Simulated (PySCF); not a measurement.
# C₇H₉Cl: runs on many settings, part 2 of 2

PySCF 2.14.0. Atoms count from 0. The steps go on from the part before.

### Step 5. Nuclear shieldings: BP86/IGLO-II

What the job is given:

```
{"job": {"kind": "nmr", "xc": "BP86", "basis": "IGLO-II", "pop": true}, "charge": 0, "multiplicity": 1}
Cl     2.453847    -2.023711     0.424144
C      1.288955    -0.876510    -0.078471
C      1.479157     0.373987    -0.484566
C      0.106667     0.961066    -0.705826
C     -0.505051     1.145511     0.703209
C     -0.708757    -0.304485     1.181101
C     -0.195788    -1.139376    -0.016061
C     -0.660715    -0.274544    -1.191717
H      2.401317     0.915114    -0.573864
H      0.072087     1.848952    -1.331558
H      0.161649     1.709236     1.353571
H     -1.451755     1.680822     0.636745
H     -0.150585    -0.526843     2.088906
H     -1.760807    -0.519979     1.363002
H     -0.490653    -2.184722    -0.002680
H     -1.739217    -0.131105    -1.222298
H     -0.307349    -0.641381    -2.153547
```

With the program's defaults for keys left out, this is: GIAO BP86/IGLO-II NMR shielding, non-relativistic, gas phase.

Log:

```text
coarse grid: 14808 points
cycle   1  E = -732.3131757497  dE =  9.651e-01  |g| = 6.117e-01  |ddm| = 3.472e+00
cycle   2  E = -732.1236554254  dE =  1.895e-01  |g| = 1.040e+00  |ddm| = 1.361e+00
cycle   3  E = -732.3940635980  dE = -2.704e-01  |g| = 1.945e-01  |ddm| = 1.093e+00
cycle   4  E = -732.4000889118  dE = -6.025e-03  |g| = 1.302e-01  |ddm| = 3.193e-01
cycle   5  E = -732.4041845815  dE = -4.096e-03  |g| = 3.868e-02  |ddm| = 1.299e-01
cycle   6  E = -732.4045050863  dE = -3.205e-04  |g| = 9.555e-03  |ddm| = 3.945e-02
cycle   7  E = -732.4045217732  dE = -1.669e-05  |g| = 3.546e-03  |ddm| = 1.045e-02
cycle   8  E = -732.4045250343  dE = -3.261e-06  |g| = 6.403e-04  |ddm| = 3.761e-03
final grid: 138552 points
cycle   9  E = -732.4041879437  dE = -1.469e-04  |g| = 6.579e-03  |ddm| = 7.200e-02
cycle  10  E = -732.4041776686  dE =  1.028e-05  |g| = 8.632e-03  |ddm| = 1.265e-02
cycle  11  E = -732.4041944298  dE = -1.676e-05  |g| = 2.000e-03  |ddm| = 8.669e-03
cycle  12  E = -732.4041952285  dE = -7.986e-07  |g| = 5.068e-04  |ddm| = 2.369e-03
cycle  13  E = -732.4041952831  dE = -5.459e-08  |g| = 1.860e-04  |ddm| = 6.621e-04
cycle  14  E = -732.4041952904  dE = -7.312e-09  |g| = 6.640e-05  |ddm| = 1.910e-04
cycle  15  E = -732.4041952914  dE = -9.863e-10  |g| = 3.237e-05  |ddm| = 8.887e-05
cycle  16  E = -732.4041952916  dE = -2.719e-10  |g| = 3.771e-06  |ddm| = 3.066e-05
converged SCF energy = -732.4041952916

GIAO shielding tensors (ppm)
atom      isotropic    diamagn.    paramagn.     s11        s22        s33       span
  0 Cl     724.602    1147.053    -422.451    512.194    716.865    944.745    432.551
  1 C       33.590     253.106    -219.516    -61.268     53.369    108.670    169.938
  2 C       51.085     254.861    -203.776    -41.211     48.781    145.685    186.896
  3 C      135.095     247.976    -112.881    129.738    133.463    142.085     12.347
  4 C      153.987     244.914     -90.927    138.599    152.482    170.881     32.283
  5 C      155.924     245.019     -89.095    142.352    152.620    172.801     30.449
  6 C      128.060     248.567    -120.507    115.240    130.435    138.506     23.266
  7 C      130.581     248.542    -117.962    106.789    131.901    153.052     46.263
  8 H       26.155      30.962      -4.807     24.588     25.779     28.097      3.509
  9 H       29.159      30.660      -1.501     25.361     26.612     35.504     10.143
 10 H       30.799      30.289       0.510     26.578     27.823     37.995     11.418
 11 H       30.134      30.501      -0.368     25.367     27.584     37.450     12.083
 12 H       30.694      30.169       0.526     25.907     28.726     37.451     11.544
 13 H       30.231      30.512      -0.281     25.579     27.749     37.366     11.787
 14 H       29.295      30.559      -1.264     25.808     27.979     34.099      8.291
 15 H       30.863      31.751      -0.888     26.474     27.327     38.788     12.314
 16 H       30.392      31.261      -0.868     26.961     27.719     36.497      9.537
```

Run time: 54 s. Hardware: 1 thread of Arm Neoverse V2, shared host; peak memory 0.99 GiB.

This run: δ C1 150.7, C2 133.2, C6 56.2, C7 53.7, H8 5.95, H9 2.95 ppm.

### Step 6. NMR shieldings: LC-wPBE/MINI

Same as in step 5 but for these lines:

```diff
@@ -1,2 +1,2 @@
-{"job": {"kind": "nmr", "xc": "BP86", "basis": "IGLO-II", "pop": true}, "charge": 0, "multiplicity": 1}
+{"job": {"kind": "nmr", "xc": "LC-wPBE", "basis": "MINI", "pop": false}, "charge": 0, "multiplicity": 1}
 Cl     2.453847    -2.023711     0.424144
```

Method: GIAO LC-wPBE/MINI NMR shielding, non-relativistic, gas phase.

Log:

```text
coarse grid: 14808 points
cycle   1  E = -727.5677697958  dE =  2.058e+00  |g| = 3.030e-01  |ddm| = 6.490e+00
cycle   2  E = -727.5962425140  dE = -2.847e-02  |g| = 2.064e-01  |ddm| = 9.033e-01
cycle   3  E = -727.6087201138  dE = -1.248e-02  |g| = 3.625e-02  |ddm| = 3.404e-01
cycle   4  E = -727.6092957372  dE = -5.756e-04  |g| = 1.407e-02  |ddm| = 1.024e-01
cycle   5  E = -727.6093659902  dE = -7.025e-05  |g| = 1.640e-03  |ddm| = 2.732e-02
cycle   6  E = -727.6093681084  dE = -2.118e-06  |g| = 5.808e-04  |ddm| = 5.660e-03
final grid: 138552 points
cycle   7  E = -727.6352527310  dE = -2.247e-05  |g| = 3.092e-03  |ddm| = 2.027e-02
cycle   8  E = -727.6352557761  dE = -3.045e-06  |g| = 1.559e-03  |ddm| = 8.730e-03
cycle   9  E = -727.6352564522  dE = -6.762e-07  |g| = 1.590e-04  |ddm| = 2.784e-03
cycle  10  E = -727.6352564611  dE = -8.894e-09  |g| = 1.197e-04  |ddm| = 4.733e-04
cycle  11  E = -727.6352564654  dE = -4.241e-09  |g| = 8.454e-06  |ddm| = 1.888e-04
cycle  12  E = -727.6352564654  dE = -4.729e-11  |g| = 4.098e-06  |ddm| = 2.471e-05
converged SCF energy = -727.6352564654

GIAO shielding tensors (ppm)
atom      isotropic    diamagn.    paramagn.     s11        s22        s33       span
  0 Cl     838.401    1140.103    -301.701    649.019    917.779    948.405    299.386
  1 C      103.890     242.782    -138.892     22.660    109.404    179.606    156.945
  2 C      109.295     244.455    -135.160     24.575    106.408    196.902    172.328
  3 C      188.827     228.117     -39.289    179.533    189.313    197.636     18.103
  4 C      201.216     230.620     -29.404    188.781    197.965    216.902     28.121
  5 C      201.767     230.486     -28.719    190.130    197.692    217.479     27.349
  6 C      184.571     228.296     -43.725    173.134    187.454    193.125     19.990
  7 C      180.649     234.190     -53.541    162.754    180.267    198.926     36.172
  8 H       24.397      27.843      -3.446     21.007     23.355     28.830      7.822
  9 H       27.953      27.075       0.878     22.175     23.288     38.397     16.222
 10 H       29.628      25.136       4.493     23.439     25.231     40.215     16.776
 11 H       29.036      26.483       2.553     22.192     25.140     39.777     17.585
 12 H       29.618      24.856       4.762     22.874     26.371     39.609     16.735
 13 H       29.064      26.333       2.731     22.227     25.259     39.706     17.479
 14 H       28.192      27.022       1.170     22.235     24.967     37.375     15.139
 15 H       29.513      26.283       3.230     23.943     24.354     40.243     16.299
 16 H       28.940      27.229       1.710     23.639     24.406     38.774     15.136
```

Wall time 10 s (1 thread of Arm Neoverse V2, shared host); peak memory 0.57 GiB.

In short: δ C1 127.3, C2 121.9, C7 50.5, C6 46.6, H8 6.46, H9 2.91 ppm.

### Step 7. Run by run: electronic excitations

Excitations and ground-state properties, with basis size and wall time:

```csv
run,lowest singlet (eV),brightest (eV),f,gap (eV),α (Å³),μ (D),functions,time
HSE06/IGLO-II,6.32,6.32,0.149,6.15,12.07,1.68,243,90 s
BLYP/def2-SVPD,5.48,5.72,0.097,4.76,13.54,1.88,239,75 s
```

### Step 8. Comparing the runs: NMR shifts

Shifts (ppm) of some atoms, chosen among heavy atoms and hydrogens apart, with basis size and wall time:

```csv
run,C1,C2,C6,C7,C3,H8,H16,functions,time
X3LYP/pcSseg-1,155.3,138.7,54.6,53.2,47.4,5.97,1.60,188,30 s
BP86/IGLO-II,150.7,133.2,56.2,53.7,49.2,5.95,1.72,243,54 s
LC-wPBE/MINI,127.3,121.9,46.6,50.5,42.4,6.46,1.92,53,10 s
```

### Step 9. What came out

This closing draws on all 2 parts.

```
                                      quantity                                                     value
                lowest singlet (HSE06/IGLO-II)                               6.32 eV (196 nm), f = 0.149
                                lowest triplet                                                   3.95 eV
       13C shifts against TMS (X3LYP/pcSseg-1)            155.3, 138.7, 54.6, 53.2, 47.4, 29.9, 28.0 ppm
        1H shifts against TMS (X3LYP/pcSseg-1)  5.97, 2.74, 2.55, 1.83, 1.73, 1.60, 1.32, 1.23, 1.05 ppm
             shieldings of Cl (X3LYP/pcSseg-1)                                             Cl0 748.2 ppm
                   range of the lowest singlet                                           5.48 to 6.32 eV
range of the shift of C2 (minimal bases aside)                                        133.2 to 138.7 ppm
                 property runs in this session           5, of which 0 failed and 1 gave unsound results
```

Single values in the summary come from the first sound run of each kind (HSE06/IGLO-II; X3LYP/pcSseg-1), which need not be the best level. The lowest singlet, at 6.32 eV, is HOMO→LUMO 0.91 and is bright. The lowest triplet lies 2.37 eV below the lowest singlet (triplets in Tamm-Dancoff, singlets in full TDDFT). H8 (hydrogen on an alkene CH) lies farthest downfield among hydrogen, at 5.97 ppm; olefinic region. At X3LYP/pcSseg-1: The largest span, 426 ppm, is at Cl0, where the paramagnetic term is -398 ppm. The lowest singlet runs from 5.48 eV (BLYP/def2-SVPD) to 6.32 eV (HSE06/IGLO-II), while the orbital gap spans 4.76 to 6.15 eV. The lowest state need not be the same one in every run. Leaving out the minimal-basis runs, which are unusable for shieldings: Among the atoms with a shift in every run: In ppm, C2 moves most: its shift spreads over 5.5 ppm, from 133.2 (BP86/IGLO-II) to 138.7 (X3LYP/pcSseg-1).
